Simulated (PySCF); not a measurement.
# FHO2Se, a complex of two parts: interaction energy, part 4 of 4

PySCF 2.14.0. Atoms count from 0, parts from 1. The steps go on from the part before.

### 10 Coupled-cluster interaction energy: CCSD(T) and MP2, 3.50 Å

The job: settings as JSON, then the geometry in Å.

```
{"job": {"kind": "intercc", "basis": "aug-cc-pVDZ", "basis_mid": "aug-cc-pVTZ", "basis_large": "aug-cc-pVQZ"}, "charge": 0, "multiplicity": 1, "parts": [{"atoms": "0-2", "charge": 0, "multiplicity": 1}, {"atoms": "3-4", "charge": 0, "multiplicity": 1}]}
O      1.296406    -0.209484     0.096152
Se    -0.190897    -0.027088    -0.444548
O     -1.156800     0.664359     0.640118
F     -5.183822     1.141675    -1.095390
H     -4.414650     1.126763    -0.560012
```

Method: CCSD(T)/aug-cc-pVDZ and MP2/aug-cc-pVTZ, aug-cc-pVQZ counterpoise interaction energy, frozen core, gas phase.

What it wrote:

```text
part 1, own basis, geometry of the cluster: E = -2549.5709484191 (as before)

part 2, own basis, geometry of the cluster: E = -100.0597449429 (as before)

part 1, own basis, relaxed alone: E = -2549.5715542485 (as before)

part 2, own basis, relaxed alone: E = -100.0608782130 (as before)

cluster
final grid: 6328 points
cycle   1  E = -2649.6324945147  dE = -1.613e-04  |g| = 1.112e-02  |ddm| = 1.754e-01
cycle   2  E = -2649.6325002322  dE = -5.718e-06  |g| = 1.131e-02  |ddm| = 3.003e-02
cycle   3  E = -2649.6325247858  dE = -2.455e-05  |g| = 1.574e-03  |ddm| = 1.188e-02
cycle   4  E = -2649.6325263173  dE = -1.531e-06  |g| = 6.667e-04  |ddm| = 4.268e-03
cycle   5  E = -2649.6325266859  dE = -3.686e-07  |g| = 4.309e-04  |ddm| = 1.689e-03
cycle   6  E = -2649.6325268511  dE = -1.652e-07  |g| = 2.452e-04  |ddm| = 1.144e-03
cycle   7  E = -2649.6325269509  dE = -9.980e-08  |g| = 1.131e-04  |ddm| = 1.302e-03
cycle   8  E = -2649.6325269675  dE = -1.661e-08  |g| = 4.272e-05  |ddm| = 5.852e-04
cycle   9  E = -2649.6325269695  dE = -1.946e-09  |g| = 1.187e-05  |ddm| = 2.160e-04
cycle  10  E = -2649.6325269696  dE = -1.310e-10  |g| = 4.065e-06  |ddm| = 5.036e-05
converged SCF energy = -2649.6325269696

part 1 in the basis of the cluster
final grid: 6328 points
cycle   1  E = -2549.5709715403  dE = -2.306e-05  |g| = 8.055e-04  |ddm| = 1.046e-01
cycle   2  E = -2549.5709718601  dE = -3.199e-07  |g| = 1.128e-04  |ddm| = 1.217e-02
cycle   3  E = -2549.5709718678  dE = -7.678e-09  |g| = 1.772e-05  |ddm| = 1.983e-03
cycle   4  E = -2549.5709718679  dE = -4.820e-11  |g| = 1.502e-05  |ddm| = 7.855e-05
converged SCF energy = -2549.5709718679

part 2 in the basis of the cluster
final grid: 6328 points
cycle   1  E = -100.0597560166  dE = -1.130e-05  |g| = 6.132e-04  |ddm| = 1.283e-01
cycle   2  E = -100.0597561600  dE = -1.434e-07  |g| = 7.780e-05  |ddm| = 1.374e-02
cycle   3  E = -100.0597561627  dE = -2.706e-09  |g| = 4.837e-06  |ddm| = 1.842e-03
cycle   4  E = -100.0597561627  dE = -8.384e-12  |g| = 1.728e-06  |ddm| = 3.036e-05
converged SCF energy = -100.0597561627

Interaction energy (kcal/mol)
  counterpoise       -1.039
  uncorrected        -1.152
  dispersion part     0.000
  deformation         0.241
  binding            -0.798

Decomposition of the uncorrected value (kcal/mol)
  electrostatic      -1.048
  Pauli               0.019
  orbital            -0.122
  dispersion          0.000
  correlation        -0.001

Charge of each part in the cluster: 0.000 -0.000
part 1, own basis, geometry of the cluster: E = -2549.5853192080 (as before)

part 2, own basis, geometry of the cluster: E = -100.0671505734 (as before)

part 1, own basis, relaxed alone: E = -2549.5859360882 (as before)

part 2, own basis, relaxed alone: E = -100.0683486487 (as before)

cluster
final grid: 6328 points
cycle   1  E = -2649.6542518200  dE = -1.444e-04  |g| = 1.119e-02  |ddm| = 1.974e-01
cycle   2  E = -2649.6542574398  dE = -5.620e-06  |g| = 1.137e-02  |ddm| = 3.056e-02
cycle   3  E = -2649.6542820670  dE = -2.463e-05  |g| = 1.594e-03  |ddm| = 1.184e-02
cycle   4  E = -2649.6542836017  dE = -1.535e-06  |g| = 6.747e-04  |ddm| = 4.273e-03
cycle   5  E = -2649.6542839891  dE = -3.875e-07  |g| = 4.358e-04  |ddm| = 1.821e-03
cycle   6  E = -2649.6542841479  dE = -1.588e-07  |g| = 2.545e-04  |ddm| = 1.125e-03
cycle   7  E = -2649.6542842549  dE = -1.070e-07  |g| = 1.139e-04  |ddm| = 1.387e-03
cycle   8  E = -2649.6542842719  dE = -1.694e-08  |g| = 4.408e-05  |ddm| = 5.982e-04
cycle   9  E = -2649.6542842739  dE = -2.043e-09  |g| = 1.246e-05  |ddm| = 2.246e-04
cycle  10  E = -2649.6542842741  dE = -1.523e-10  |g| = 3.946e-06  |ddm| = 5.821e-05
converged SCF energy = -2649.6542842741

part 1 in the basis of the cluster
final grid: 6328 points
cycle   1  E = -2549.5853296611  dE = -1.034e-05  |g| = 5.047e-04  |ddm| = 1.401e-01
cycle   2  E = -2549.5853297749  dE = -1.138e-07  |g| = 6.051e-05  |ddm| = 1.253e-02
cycle   3  E = -2549.5853297771  dE = -2.253e-09  |g| = 5.429e-06  |ddm| = 1.477e-03
cycle   4  E = -2549.5853297771  dE = -8.640e-12  |g| = 3.498e-06  |ddm| = 7.066e-05
converged SCF energy = -2549.5853297771

part 2 in the basis of the cluster
final grid: 6328 points
cycle   1  E = -100.0671590176  dE = -8.753e-06  |g| = 5.419e-04  |ddm| = 1.369e-01
cycle   2  E = -100.0671591234  dE = -1.057e-07  |g| = 6.679e-05  |ddm| = 1.588e-02
cycle   3  E = -100.0671591253  dE = -1.889e-09  |g| = 5.842e-06  |ddm| = 2.344e-03
cycle   4  E = -100.0671591253  dE = -9.123e-12  |g| = 3.075e-06  |ddm| = 6.484e-05
converged SCF energy = -100.0671591253

Interaction energy (kcal/mol)
  counterpoise       -1.042
  uncorrected        -1.119
  dispersion part     0.000
  deformation         0.328
  binding            -0.715

Decomposition of the uncorrected value (kcal/mol)
  electrostatic      -1.045
  Pauli               0.018
  orbital            -0.111
  dispersion          0.000
  correlation         0.020

Charge of each part in the cluster: 0.000 -0.000
part 1 in the basis of the cluster: E(HF) = -2549.444697491  E2 = -0.586036523  E(CCSD corr) = -0.570045163  (T) = -0.029932772
part 2 in the basis of the cluster: E(HF) = -100.032247995  E2 = -0.223527075  E(CCSD corr) = -0.227118999  (T) = -0.004243112
cluster: E(HF) = -2649.478735012  E2 = -0.809403132  E(CCSD corr) = -0.797089522  (T) = -0.034137191

Counterpoise interaction energy (kcal/mol)
  hf_small                  -1.123
  mp2_small                 -1.022
  ccsd_small                -1.076
  ccsdt_small               -1.052
  hf_large                  -1.127
  mp2_large                 -1.042
  hf_middle                 -1.129
  mp2_middle                -1.039
  scs_mp2_large             -1.020
  mp2_limit                 -1.047
  ccsdt_less_mp2            -0.030
  ccsdt_limit_estimate      -1.076
  bsse_mp2_large             0.076
```

It took 9 min on 1 thread of Arm Neoverse N1, shared host; peak memory 2 GiB.

Contacts at this geometry (a selection, picked against the atoms' radii; other short pairs can be missing):

```tsv
atoms	distance (Å)	kind (by distance and angle)	angle (°)
O2···H4	3.50	beyond van der Waals contact	–
```

Differences are taken before rounding.

```tsv
method	interaction energy (kcal/mol)	from CCSD(T), limit estimate (kcal/mol)
HF/aug-cc-pVDZ	-1.12	-0.05
MP2/aug-cc-pVDZ	-1.02	+0.05
CCSD/aug-cc-pVDZ	-1.08	0.00
CCSD(T)/aug-cc-pVDZ	-1.05	+0.02
HF/aug-cc-pVQZ	-1.13	-0.05
MP2/aug-cc-pVQZ	-1.04	+0.03
SCS-MP2/aug-cc-pVQZ	-1.02	+0.06
MP2, extrapolated	-1.05	+0.03
CCSD(T), limit estimate	-1.08	0
```

These energies keep the parts at their geometry in the cluster; deforming them to it costs 0.33 kcal/mol (MP2).

### 11 The curve

Counterpoise interaction energies (kcal/mol):

```tsv
O2···H4 (Å)	HF	MP2 limit	CCSD(T) estimate	time
1.58	-4.42	-4.68	-5.10	8.6 min
1.66	-5.38	-5.62	-6.00	8.6 min
1.75	-5.83	-6.02	-6.37	9 min
1.84	-5.92	-6.08	-6.39	8.6 min
1.93	-5.80	-5.91	-6.19	8.8 min
2.19	-4.82	-4.83	-5.03	8.8 min
2.63	-3.03	-2.96	-3.06	8.8 min
3.50	-1.13	-1.05	-1.08	9 min
```

### 12 Outcome

This closing draws on all 4 parts.

```
                            quantity                  value
                         point group                     Cs
rotational constants (main isotopes)  23.78, 1.91, 1.77 GHz
          CCSD(T) estimate at 1.58 Å         -5.10 kcal/mol
          CCSD(T) estimate at 1.66 Å         -6.00 kcal/mol
          CCSD(T) estimate at 1.75 Å         -6.37 kcal/mol
          CCSD(T) estimate at 1.84 Å         -6.39 kcal/mol
          CCSD(T) estimate at 1.93 Å         -6.19 kcal/mol
          CCSD(T) estimate at 2.19 Å         -5.03 kcal/mol
          CCSD(T) estimate at 2.63 Å         -3.06 kcal/mol
          CCSD(T) estimate at 3.50 Å         -1.08 kcal/mol
```

No frequency check was run at this level, so the end point may be a saddle. At 1.75 Å a test (T1, the size of the triples or of CCSD(T) less MP2, charge moved between the parts) flags the run, so its CCSD(T) estimate is not taken as a benchmark. At 1.84 Å a test (T1, the size of the triples or of CCSD(T) less MP2, charge moved between the parts) flags the run, so its CCSD(T) estimate is not taken as a benchmark. At 1.93 Å a test (T1, the size of the triples or of CCSD(T) less MP2, charge moved between the parts) flags the run, so its CCSD(T) estimate is not taken as a benchmark. At 1.66 Å a test (T1, the size of the triples or of CCSD(T) less MP2, charge moved between the parts) flags the run, so its CCSD(T) estimate is not taken as a benchmark. At 2.19 Å a test (T1, the size of the triples or of CCSD(T) less MP2, charge moved between the parts) flags the run, so its CCSD(T) estimate is not taken as a benchmark. At 1.58 Å a test (T1, the size of the triples or of CCSD(T) less MP2, charge moved between the parts) flags the run, so its CCSD(T) estimate is not taken as a benchmark. At 2.63 Å a test (T1, the size of the triples or of CCSD(T) less MP2, charge moved between the parts) flags the run, so its CCSD(T) estimate is not taken as a benchmark. At 3.50 Å a test (T1, the size of the triples or of CCSD(T) less MP2, charge moved between the parts) flags the run, so its CCSD(T) estimate is not taken as a benchmark. Along the rigid scan the CCSD(T) estimate is lowest at 1.84 Å (-6.39 kcal/mol), where MP2 at the limit misses it by +0.31 and Hartree-Fock by +0.47.
